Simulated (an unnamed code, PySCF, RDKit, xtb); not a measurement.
# Isomers of C2H6FSc, a sample narrowed down, part 2 of 2

Which of a sample of isomers of C2H6FSc is the most stable in the gas at 298.15 K, and what are its properties? The sample is small against all isomers, and the most stable one of this formula need not be in it. One structure proposed beforehand is put among the starts (marked given), to see whether the search confirms or beats it.

xtb, the unnamed code and PySCF; isolated molecules. The steps go on from the part before.

## Step 11: c740 at CCSD(T)/def2-SVP

Input file input.yaml:

```yaml
crystal:
  periodic: [false, false, false]
  atoms:
    - {symbol: C, position_ang: [-0.924965, 0.515698, -0.959233]}
    - {symbol: C, position_ang: [0.150372, -0.416276, -0.416490]}
    - {symbol: F, position_ang: [0.509162, 1.192293, 2.538554]}
    - {symbol: Sc, position_ang: [1.207365, -0.052873, 1.418586]}
    - {symbol: H, position_ang: [-1.417938, 0.131722, -1.870228]}
    - {symbol: H, position_ang: [-0.513392, 1.505489, -1.218536]}
    - {symbol: H, position_ang: [-1.721690, 0.693203, -0.218272]}
    - {symbol: H, position_ang: [-0.269942, -1.424696, -0.197964]}
    - {symbol: H, position_ang: [2.046273, -1.533515, 2.104276]}
    - {symbol: H, position_ang: [0.934765, -0.611056, -1.180702]}
basis:
  gaussian: {orbitals: def2-SVP}
correlation: {method: ccsd_t, frozen_orbitals: {H: 0, Sc: 5, F: 1, C: 1}}
```

Run with:

```bash
$ dft run input.yaml --threads 2 --pin off --max-ram 5220MiB --events-out events.jsonl --progress --plain --runs-dir runs
```

The program printed (excerpt; [...] marks lines left out):

```text
Warning: RAYON_NUM_THREADS=2 ignored (pool sized by the plan → 2); use --threads N
Functional definition: HF
  name "HF"
[...]
1082 factors; integrals over basis functions are off by at most 1.1e-3 eV
[...]
mean field -25530.99773338 eV, -938.2468611698 hartree, gradient 1.9e-6 eV, S^2 0.000000; 0 other end points of the search recorded, 0 dependent functions left out
8 core orbitals not correlated: weight in the atoms' cores, before any rotation towards them, 1.000 or more for the frozen orbitals, at most 0.000 for the correlated occupied ones
reference -25530.99773338 eV, -938.2468611698 hartree; 16, 16 occupied and 79, 79 virtual orbitals, 1082 factors
second order -19.01578715 eV of doubles, -0.00000000 eV of singles
cycle   1  -19.76323450 eV  change   -7.5e-1 eV  update   1.1e-1
[...]
cycle  10  -20.36232537 eV  change   -1.6e-5 eV  update   3.9e-5
perturbative correction -0.51594240 eV, -0.0189605336 hartree
Total energy: -25551.87600115 eV, -939.0141233586 hartree
```

It took 11 s on 2 threads of Arm Neoverse V1, shared host.

## Step 12: The ranking

Energies in kcal/mol from c652; G adds the thermal terms to the CCSD(T)/def2-SVP + MP2/def2-TZVPP - MP2/def2-SVP energy. The columns left of the relaxed level are at the tight-binding geometries.

| label | SMILES | spin | GFN2-xTB | HF/STO-3G | r2SCAN-D4/def2-SVP | PBE0-D4/def2-SVP | HF/def2-SVP | MP2/def2-SVP | CCSD(T)/def2-SVP + MP2/def2-TZVPP - MP2/def2-SVP | G | share at equilibrium | T1 |
| --- | --- | --- | --- | --- | --- | --- | --- | --- | --- | --- | --- | --- |
| c652 | [CH3][Sc]([CH3])[F] | singlet | 0.0 | 0.0 | 0.0 | 0.0 | 0.0 | 0.0 | 0.0 | 0.0 | 100.0 % | 0.013 |
| c740 | [CH3][CH2][ScH][F] ‡ | singlet | -41.0 | 5.2 | 8.0 | 12.0 | 10.8 | 11.8 | 14.3 | 14.5 | < 0.1 % | 0.013 |

‡ marks the bonded skeleton alone, with all bonds drawn single: no Lewis structure was assigned that passes a check against the bond lengths.

Lowest found: c652, `[CH3][Sc]([CH3])[F]`, a singlet of point group C1. Bond lengths: C1–Sc4 2.177 Å, C2–Sc4 2.178 Å, F3–Sc4 1.822 Å, C1–H5 1.107 Å, C1–H6 1.106 Å, C1–H7 1.106 Å, C2–H8 1.106 Å, C2–H9 1.106 Å, C2–H10 1.107 Å. Some angles: C1–Sc4–C2 117.2°, C1–Sc4–F3 118.8°, C2–Sc4–F3 118.8°, Sc4–C1–H5 113.2°, Sc4–C1–H6 111.6°, Sc4–C1–H7 111.3°, Sc4–C2–H8 111.7°, Sc4–C2–H9 111.4°, Sc4–C2–H10 113.0°, H5–C1–H6 107.2°.

```xyz
10

C    -1.2230    1.4780   -0.5340
C     0.9916   -1.1395    0.8999
F    -1.6058   -1.8727   -1.2457
Sc   -0.5135   -0.5803   -0.5710
H    -1.2322    1.9535   -1.5335
H    -0.5992    2.1111    0.1242
H    -2.2612    1.5389   -0.1569
H     0.5965   -1.8679    1.6323
H     1.3453   -0.2600    1.4697
H     1.8835   -1.6139    0.4467
```

## Step 13: Density, orbitals and dipole (PBE0/def2-TZVPD)

Input file input.yaml:

```yaml
crystal:
  periodic: [false, false, false]
  atoms:
    - {symbol: C, position_ang: [-1.223008, 1.477993, -0.533956]}
    - {symbol: C, position_ang: [0.991644, -1.139547, 0.899857]}
    - {symbol: F, position_ang: [-1.605775, -1.872716, -1.245665]}
    - {symbol: Sc, position_ang: [-0.513537, -0.580342, -0.571007]}
    - {symbol: H, position_ang: [-1.232205, 1.953522, -1.533462]}
    - {symbol: H, position_ang: [-0.599175, 2.111113, 0.124226]}
    - {symbol: H, position_ang: [-2.261236, 1.538896, -0.156921]}
    - {symbol: H, position_ang: [0.596467, -1.867934, 1.632310]}
    - {symbol: H, position_ang: [1.345290, -0.260037, 1.469686]}
    - {symbol: H, position_ang: [1.883493, -1.613894, 0.446685]}
basis:
  gaussian:
    orbitals: def2-TZVPD
hamiltonian:
  xc: {name: PBE0}
output: {forces: true, orbitals: {seedname: orbitals}}
```

Run with:

```bash
$ dft run input.yaml --threads 2 --pin off --max-ram 5220MiB --events-out events.jsonl --progress --plain --runs-dir runs
```

The program printed (excerpt; [...] marks lines left out):

```text
Warning: RAYON_NUM_THREADS=2 ignored (pool sized by the plan → 2); use --threads N
[... 2 set-up lines as earlier in the session ...]
[...]
1411 factors; their error is unknown
[...]
mean field -25582.12588381 eV, -940.1257860422 hartree, gradient 3.3e-5 eV, S^2 0.000000; 0 other end points of the search recorded, 0 dependent functions left out
[...]
reference -25582.12592980 eV, -940.1257877324 hartree; 24, 24 occupied and 192, 192 virtual orbitals, 1411 factors
Total energy: -25582.12592980 eV, -940.1257877324 hartree
Atom 0 at    -1.223008     1.477993    -0.533956 Å, force    -0.110365     0.302177     0.007577 eV/Å
Atom 1 at     0.991644    -1.139547     0.899857 Å, force     0.218190    -0.085581     0.219670 eV/Å
Atom 2 at    -1.605775    -1.872716    -1.245665 Å, force    -0.344593    -0.412792    -0.222930 eV/Å
Atom 3 at    -0.513537    -0.580342    -0.571007 Å, force     0.304613     0.349152     0.171680 eV/Å
Atom 4 at    -1.232205     1.953522    -1.533462 Å, force    -0.002768    -0.090502     0.243364 eV/Å
Atom 5 at    -0.599175     2.111113     0.124226 Å, force    -0.161736    -0.131912    -0.164697 eV/Å
Atom 6 at    -2.261236     1.538896    -0.156921 Å, force     0.246957     0.008617    -0.091489 eV/Å
Atom 7 at     0.596467    -1.867934     1.632310 Å, force     0.114301     0.174099    -0.163855 eV/Å
Atom 8 at     1.345290    -0.260037     1.469686 Å, force    -0.068000    -0.224332    -0.124838 eV/Å
Atom 9 at     1.883493    -1.613894     0.446685 Å, force    -0.196599     0.111073     0.125518 eV/Å
Dipole moment:     0.295064     0.142518    -0.195001 e Å
```

Run time: 8.4 s. Hardware: 2 threads of Arm Neoverse V1, shared host; peak memory 0.56 GiB.

## Step 14: Frequencies after a tight-binding relaxation (GFN2-xTB)

Input file start.xyz:

```xyz
10
c652
C     -1.223008     1.477993    -0.533956
C      0.991644    -1.139547     0.899857
F     -1.605775    -1.872716    -1.245665
Sc    -0.513537    -0.580342    -0.571007
H     -1.232205     1.953522    -1.533462
H     -0.599175     2.111113     0.124226
H     -2.261236     1.538896    -0.156921
H      0.596467    -1.867934     1.632310
H      1.345290    -0.260037     1.469686
H      1.883493    -1.613894     0.446685
```

Run with:

```bash
$ xtb start.xyz --gfn 2 --ohess tight
```

The program printed (excerpt; [...] marks lines left out):

```text
* xtb version 6.7.1
[...]
          :  # basis functions                  28          :
[...]
          :  # electrons                        24          :
[...]
          :  Hamiltonian                  GFN2-xTB          :
[...]
          :  net charge                          0          :
          :  unpaired electrons                  0          :
[...]
   *** convergence criteria satisfied after 15 iterations ***
[...]
   *** GEOMETRY OPTIMIZATION CONVERGED AFTER 18 ITERATIONS ***
[...]
   *** convergence criteria satisfied after 3 iterations ***
[...]
         ::                     SUMMARY                     ::
         :::::::::::::::::::::::::::::::::::::::::::::::::::::
         :: total energy             -13.125047424722 Eh    ::
         :: gradient norm              0.000502995683 Eh/a0 ::
         :: HOMO-LUMO gap              1.614697974593 eV    ::
         ::.................................................::
         :: SCC energy               -13.230794936711 Eh    ::
         :: -> isotropic ES            0.078011803474 Eh    ::
         :: -> anisotropic ES         -0.000318312135 Eh    ::
         :: -> anisotropic XC         -0.027031151313 Eh    ::
         :: -> dispersion             -0.003626942981 Eh    ::
         :: repulsion energy           0.105747511989 Eh    ::
         :: add. restraining           0.000000000000 Eh    ::
         :: total charge              -0.000000000000 e     ::
         :::::::::::::::::::::::::::::::::::::::::::::::::::::
[...]
        12        2.0000           -0.3516689              -9.5694 (HOMO)
        13                         -0.2923297              -7.9547 (LUMO)
[...]
molecular dipole:
                 x           y           z       tot (Debye)
 q only:        0.743       1.046       0.761
   full:        0.643       0.902       0.654       3.270
molecular quadrupole (traceless):
[...]
          | TOTAL ENERGY              -13.125047424722 Eh   |
          | TOTAL ENTHALPY            -13.048500445687 Eh   |
          | TOTAL FREE ENERGY         -13.090931771292 Eh   |
          | GRADIENT NORM               0.000502997696 Eh/α |
[...]
```

## Step 15: Electronic excitations (TD-CAM-B3LYP/def2-SVPD)

An in-house driver calls PySCF's response routines at TD-CAM-B3LYP/def2-SVPD; it has no typed input.

The program printed:

```text
coarse grid: 37936 points
cycle   1  E = -939.9974502376  dE = -1.519e-01  |g| = 7.772e-01  |ddm| = 3.687e+00
cycle   2  E = -940.0508321368  dE = -5.338e-02  |g| = 7.911e-01  |ddm| = 1.858e+00
cycle   3  E = -940.1667010595  dE = -1.159e-01  |g| = 1.771e-01  |ddm| = 7.085e-01
cycle   4  E = -940.1732612937  dE = -6.560e-03  |g| = 4.654e-02  |ddm| = 2.340e-01
cycle   5  E = -940.1737858136  dE = -5.245e-04  |g| = 6.346e-03  |ddm| = 5.719e-02
cycle   6  E = -940.1738082328  dE = -2.242e-05  |g| = 3.385e-03  |ddm| = 1.304e-02
cycle   7  E = -940.1738157560  dE = -7.523e-06  |g| = 1.150e-03  |ddm| = 8.788e-03
final grid: 79296 points
cycle   8  E = -940.1737800099  dE = -1.577e-06  |g| = 8.919e-04  |ddm| = 4.589e-03
cycle   9  E = -940.1737803490  dE = -3.392e-07  |g| = 9.090e-04  |ddm| = 2.878e-03
cycle  10  E = -940.1737806024  dE = -2.534e-07  |g| = 1.774e-04  |ddm| = 9.711e-04
cycle  11  E = -940.1737806661  dE = -6.369e-08  |g| = 1.595e-04  |ddm| = 1.047e-03
cycle  12  E = -940.1737806764  dE = -1.028e-08  |g| = 3.114e-05  |ddm| = 3.712e-04
cycle  13  E = -940.1737806767  dE = -3.158e-10  |g| = 5.494e-06  |ddm| = 5.167e-05
converged SCF energy = -940.1737806767

Static polarisability (au): isotropic 60.960, principal 47.351 60.206 75.324

Singlet excitations
state   eV       nm        f      main configurations
  1   3.1369    395.2   0.00048   H->L 0.92
  2   3.8338    323.4   0.00057   H-1->L 0.90
  3   3.9295    315.5   0.00930   H->L+1 0.93
  4   4.1476    298.9   0.00039   H->L+2 0.91
  5   4.5093    275.0   0.00469   H-1->L+1 0.95
  6   4.8286    256.8   0.00630   H-1->L+2 0.91
  7   5.1561    240.5   0.00641   H->L+5 0.63, H->L+7 0.28
  8   5.7211    216.7   0.00577   H-1->L+5 0.30, H->L+6 0.24, H->L+8 0.24

Triplet excitations (Tamm-Dancoff, eV): 2.9457 3.5223 3.5798
```

The roots found:

| excited state | energy (eV) | strength |
| --- | --- | --- |
| 1 | 3.137 | 0.0005 |
| 2 | 3.834 | 0.0006 |
| 3 | 3.929 | 0.0093 |
| 4 | 4.148 | 0.0004 |
| 5 | 4.509 | 0.0047 |
| 6 | 4.829 | 0.0063 |
| 7 | 5.156 | 0.0064 |
| 8 | 5.721 | 0.0058 |

## Step 16: NMR shieldings (GIAO PBE0/pcSseg-1)

An in-house driver calls PySCF's response routines at GIAO PBE0/pcSseg-1; it has no typed input.

The program printed:

```text
coarse grid: 37936 points
cycle   1  E = -939.6149513548  dE = -4.152e-02  |g| = 1.178e+00  |ddm| = 3.126e+00
cycle   2  E = -939.6626442413  dE = -4.769e-02  |g| = 1.185e+00  |ddm| = 2.458e+00
cycle   3  E = -939.9404100399  dE = -2.778e-01  |g| = 1.547e-01  |ddm| = 1.420e+00
cycle   4  E = -939.9408793868  dE = -4.693e-04  |g| = 1.705e-01  |ddm| = 2.239e-01
cycle   5  E = -939.9455693800  dE = -4.690e-03  |g| = 1.456e-02  |ddm| = 8.775e-02
cycle   6  E = -939.9455924097  dE = -2.303e-05  |g| = 8.299e-03  |ddm| = 1.744e-02
cycle   7  E = -939.9456108061  dE = -1.840e-05  |g| = 7.961e-04  |ddm| = 6.951e-03
cycle   8  E = -939.9456109595  dE = -1.534e-07  |g| = 2.356e-04  |ddm| = 1.090e-03
final grid: 79296 points
cycle   9  E = -939.9455857090  dE = -1.383e-07  |g| = 2.598e-04  |ddm| = 9.996e-04
cycle  10  E = -939.9455856903  dE =  1.870e-08  |g| = 3.922e-04  |ddm| = 5.743e-04
cycle  11  E = -939.9455857256  dE = -3.527e-08  |g| = 6.576e-05  |ddm| = 3.617e-04
cycle  12  E = -939.9455857262  dE = -5.982e-10  |g| = 2.053e-05  |ddm| = 3.933e-05
converged SCF energy = -939.9455857262

GIAO shielding tensors (ppm)
atom      isotropic    diamagn.    paramagn.     s11        s22        s33       span
  0 C      150.172     254.691    -104.519    116.442    139.092    194.983     78.540
  1 C      150.102     254.677    -104.575    116.505    138.835    194.966     78.460
  2 F      -64.709     479.554    -544.263   -421.036   -182.399    409.308    830.343
  3 Sc      64.846    1508.715   -1443.869   -664.427    184.239    674.726   1339.153
  4 H       31.131      29.476       1.655     28.719     30.495     34.179      5.460
  5 H       30.688      30.858      -0.170     28.615     31.425     32.025      3.411
  6 H       30.820      29.570       1.250     28.788     30.052     33.618      4.830
  7 H       30.757      29.677       1.080     28.822     29.993     33.457      4.636
  8 H       30.715      30.901      -0.186     28.581     31.505     32.058      3.477
  9 H       31.163      29.650       1.513     28.721     30.518     34.251      5.530
```

Isotropic shieldings, averaged over atoms that the bond graph makes equivalent (absolute, not shifts):

| atoms | shielding (ppm) |
| --- | --- |
| C1, C2 | 150.1 |
| F3 | -64.7 |
| Sc4 | 64.8 |
| H5, H6, H7, H8, H9, H10 | 30.88 |

## Step 17: The cation at the same geometry (PBE0/def2-TZVPD)

input.yaml, as its differences from that of step 13:

```diff
@@ -14,6 +14,5 @@
 basis:
-  gaussian:
-    orbitals: def2-TZVPD
-hamiltonian:
-  xc: {name: PBE0}
-output: {forces: true, orbitals: {seedname: orbitals}}
+  gaussian: {orbitals: def2-TZVPD}
+total_charge: 1
+magnetization: {spin_polarized: true, initial_magnetization: 1}
+hamiltonian: {xc: {name: PBE0}}
```

Run with:

```bash
$ dft run input.yaml --threads 2 --pin off --max-ram 5220MiB --events-out events.jsonl --progress --plain --runs-dir runs
```

The program printed:

```text
Warning: RAYON_NUM_THREADS=2 ignored (pool sized by the plan → 2); use --threads N
[... 2 set-up lines as earlier in the session ...]
  parameter a = 0.25
  parameter kappa = 0.804
  parameter beta = 0.06672455060314922
  exchange = (1 - a)*pbe_x(kappa = kappa, mu = beta*pi^2/3) + a*exact_x
  correlation = pbe_c(beta = beta)
1411 factors; their error is unknown
mean field evaluation 1: about -25553.8479 eV, gradient 7.2e1 eV
mean field evaluation 2: about -25265.7633 eV, gradient 2.9e2 eV
mean field evaluation 4: about -25572.0933 eV, gradient 1.8e1 eV
mean field evaluation 8: about -25573.2084 eV, gradient 4.0e-1 eV
mean field evaluation 16: about -25573.2451 eV, gradient 6.9e-4 eV
mean field -25573.24512028 eV, -939.7994240022 hartree, gradient 6.4e-5 eV, S^2 0.764858; 2 other end points of the search recorded, 0 dependent functions left out
reference -25573.24516012 eV, -939.7994254662 hartree; 24, 23 occupied and 192, 193 virtual orbitals, 1411 factors
Total energy: -25573.24516012 eV, -939.7994254662 hartree
```

Wall time 14 s (2 threads of Arm Neoverse V1, shared host); peak memory 0.71 GiB.

Difference from the parent: 8.88 eV.

## Step 18: The anion at the same geometry (PBE0/def2-TZVPD)

input.yaml, as its differences from that of step 17:

```diff
@@ -14,5 +14,11 @@
 basis:
-  gaussian: {orbitals: def2-TZVPD}
-total_charge: 1
-magnetization: {spin_polarized: true, initial_magnetization: 1}
-hamiltonian: {xc: {name: PBE0}}
+  gaussian:
+    orbitals: def2-TZVPD
+total_charge: -1
+magnetization:
+  spin_polarized: true
+  initial_magnetization: 1
+hamiltonian:
+  xc: {name: PBE0}
+scf:
+  lower_state_search: off
```

Run with:

```bash
$ dft run input.yaml --threads 2 --pin off --max-ram 5220MiB --events-out events.jsonl --progress --plain --runs-dir runs
```

The program printed (excerpt; [...] marks lines left out):

```text
Warning: RAYON_NUM_THREADS=2 ignored (pool sized by the plan → 2); use --threads N
[... 2 set-up lines as earlier in the session ...]
[...]
1411 factors; their error is unknown
[...]
mean field -25582.68032148 eV, -940.1461612510 hartree, gradient 8.3e-6 eV, S^2 0.750944; 0 other end points of the search recorded, 0 dependent functions left out
reference -25582.68038723 eV, -940.1461636673 hartree; 25, 24 occupied and 191, 192 virtual orbitals, 1411 factors
Total energy: -25582.68038723 eV, -940.1461636673 hartree
Checks for a lower state left out: stability, starts, cluster_reference, orbital_swaps, neighbouring_geometries, increment
```

Wall time 8.4 s (2 threads of Arm Neoverse V1, shared host); peak memory 0.65 GiB.

Parent less the species with the added electron: 0.55 eV.

## Step 19: The triplet at the same geometry (PBE0/def2-TZVPD)

input.yaml, as its differences from that of step 18:

```diff
@@ -14,11 +14,4 @@
 basis:
-  gaussian:
-    orbitals: def2-TZVPD
-total_charge: -1
-magnetization:
-  spin_polarized: true
-  initial_magnetization: 1
-hamiltonian:
-  xc: {name: PBE0}
-scf:
-  lower_state_search: off
+  gaussian: {orbitals: def2-TZVPD}
+magnetization: {spin_polarized: true, initial_magnetization: 2}
+hamiltonian: {xc: {name: PBE0}}
```

Run with:

```bash
$ dft run input.yaml --threads 2 --pin off --max-ram 5220MiB --events-out events.jsonl --progress --plain --runs-dir runs
```

The program printed (excerpt; [...] marks lines left out):

```text
Warning: RAYON_NUM_THREADS=2 ignored (pool sized by the plan → 2); use --threads N
[... 7 set-up lines as earlier in the session ...]
1411 factors; their error is unknown
mean field evaluation 1: about -25569.2755 eV, gradient 4.9e1 eV
mean field evaluation 2: about -25561.2691 eV, gradient 6.9e1 eV
mean field evaluation 4: about -25579.0129 eV, gradient 2.6e0 eV
mean field evaluation 8: about -25579.0488 eV, gradient 4.4e-1 eV
mean field evaluation 16: about -25579.0916 eV, gradient 5.0e-3 eV
mean field evaluation 32: about -25579.0916 eV, gradient 1.9e-5 eV
mean field -25579.09159752 eV, -940.0142780779 hartree, gradient 1.9e-5 eV, S^2 2.008438; 6 other end points of the search recorded, 0 dependent functions left out
reference -25579.09165403 eV, -940.0142801545 hartree; 25, 23 occupied and 191, 193 virtual orbitals, 1411 factors
Total energy: -25579.09165403 eV, -940.0142801545 hartree
```

It took 21 s on 2 threads of Arm Neoverse V1, shared host; peak memory 0.72 GiB.

It lies 3.03 eV above the singlet.

## Step 20: Results

This closing draws on all 2 parts.

| quantity | value |
| --- | --- |
| lowest structure found | [CH3][Sc]([CH3])[F], singlet, C1 |
| next finalist | [CH3][CH2][ScH][F] ‡, singlet, 14.5 kcal/mol higher in G |
| share at equilibrium, among the finalists | 100.0 % |
| funnel | 10 starts, 5 minima at GFN2-xTB, 6 screening runs, 3 relaxed, 2 ranked |
| harmonic wavenumbers, lowest and highest (PBE0-D4/def2-SVP) | 13i and 3115 cm⁻¹ |
| rotational constants, same geometry | 0.1554, 0.1424, 0.07767 cm⁻¹ |
| dipole moment (PBE0/def2-TZVPD) | 1.83 D |
| HOMO energy (PBE0/def2-TZVPD) | -6.89 eV |
| LUMO energy (PBE0/def2-TZVPD) | -2.00 eV |
| HOMO–LUMO gap (PBE0/def2-TZVPD) | 4.89 eV |
| lowest excitation (TD-CAM-B3LYP/def2-SVPD) | 3.14 eV (f = 0.000) |
| lowest triplet excitation, same level, Tamm-Dancoff | 2.95 eV |
| vertical ionisation energy | 8.88 eV |
| vertical electron affinity | 0.55 eV |
| vertical triplet less singlet | +3.03 eV |

**Reading.** `[CH3][Sc]([CH3])[F]` comes out lowest. Among the finalists first place is clear (14.5 kcal/mol); structures outside the list aren't covered. HF/STO-3G, r2SCAN-D4/def2-SVP, PBE0-D4/def2-SVP, HF/def2-SVP and MP2/def2-SVP already put its bonding pattern lowest among the structures in one piece; GFN2-xTB favours the singlet [CH3][CH2][ScH][F] ‡. The structure proposed beforehand is the winner. The search is not exhaustive (a finite list of starts, one conformer a finalist), so a lower isomer can't be ruled out. Only 1 drawn pattern was tried, so whole families of isomers are missing, and the result ranks this sample alone.

‡ marks the bonded skeleton alone, with all bonds drawn single: no Lewis structure was assigned that passes a check against the bond lengths.
